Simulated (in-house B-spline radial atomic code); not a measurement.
# Br³⁴⁺: isotopes

What do the measured radii and masses of the isotopes do to the energy of Br³⁴⁺?

The numbers are computed with in-house B-spline radial atomic code version 1 (Dirac-Hartree-Fock, average of configuration, Fermi nucleus, basis-set limit), except any that are marked as measured or tabulated.

### Step 1. Starting point

* element: bromine (Z = 35)
* charge: +34
* electrons: 1
* configuration: 1s1
* Hamiltonian: Dirac-Coulomb
* nucleus: Fermi, rms radius 4.163 fm

Input settings:

```ini
Z = 35
electrons = 1.0
configuration = 1s1
hamiltonian = dirac
method = hf
spin_polarised = False
nucleus = fermi
rms_radius = 4.1629
mass_number = 79
atomic_mass = 78.918337574
speed_of_light = 137.035999084
```

This reference run was done before. Its total energy is -622.819110 hartree (electron-nucleus part -1266.9777, recoil term 0.004329362), and its levels are (the highest eight at most):

```csv
orbital,occupation,energy (eV),<r> (bohr)
1s1/2,1,-16947.8,0.04191
```

### Step 2. Mass number 81

Input settings:

```ini
Z = 35
electrons = 1.0
configuration = 1s1
hamiltonian = dirac
method = hf
spin_polarised = False
nucleus = fermi
rms_radius = 4.1599
mass_number = 81
atomic_mass = 80.916288197
speed_of_light = 137.035999084
```

The program writes no log. Results of the run, from its result record (rounded, main fields):

```text
{
  "status": "converged",
  "iterations": 2,
  "energy [hartree]": {"total": -622.819123424, "kinetic": 644.158623767, "nuclear": -1266.97774719, "coulomb": -1.7763568394e-15},
  "qed [hartree]": {"self_energy": 0.430564, "uehling": -0.04445152, "wichmann_kroll": 0.0004771379},
  "recoil [hartree]": 0.004222463,
  "total_with_corrections [hartree]": -622.428311308,
  "orbitals [hartree, bohr; first row names the columns]": [
    ["name", "occ", "eps", "<r>"],
    ["1s1/2", 1.0, -622.81912342, 0.04191]
  ],
  "sum_r [bohr^k]": {"-1": 36.19962, "1": 0.04191018, "2": 0.002355183},
  "energy_minus_base [hartree]": -1.30722076e-05,
  "energy_minus_base_with_corrections [hartree]": -0.00012001601
}
```

Run time: 0.13 s. Hardware: 1 thread, shared host.

energy_minus_base is the energy less that of the reference run.

### Step 3. The shifts

All values are changes from the reference run; energy changes under 2e-05 eV count as noise.

| change | rms radius (fm) | δ<r²> (fm²) | Δ total energy (eV) | Δ recoil term, not in the total or the levels (eV) | Δ 1s1/2 level (eV) |
| --- | --- | --- | --- | --- | --- |
| mass number 81 | 4.1599 | -0.025 | -0.0003557 | -0.002909 | -0.0003557 |

The total energy moves by 14.2 meV for each fm² of δ<r²> (from mass number 81): a larger nucleus binds the s electrons less. For that pair the recoil (mass) term changes by 0.0029 eV against 0.00036 eV from size, so mass rules the shift. The recoil term is approximate.
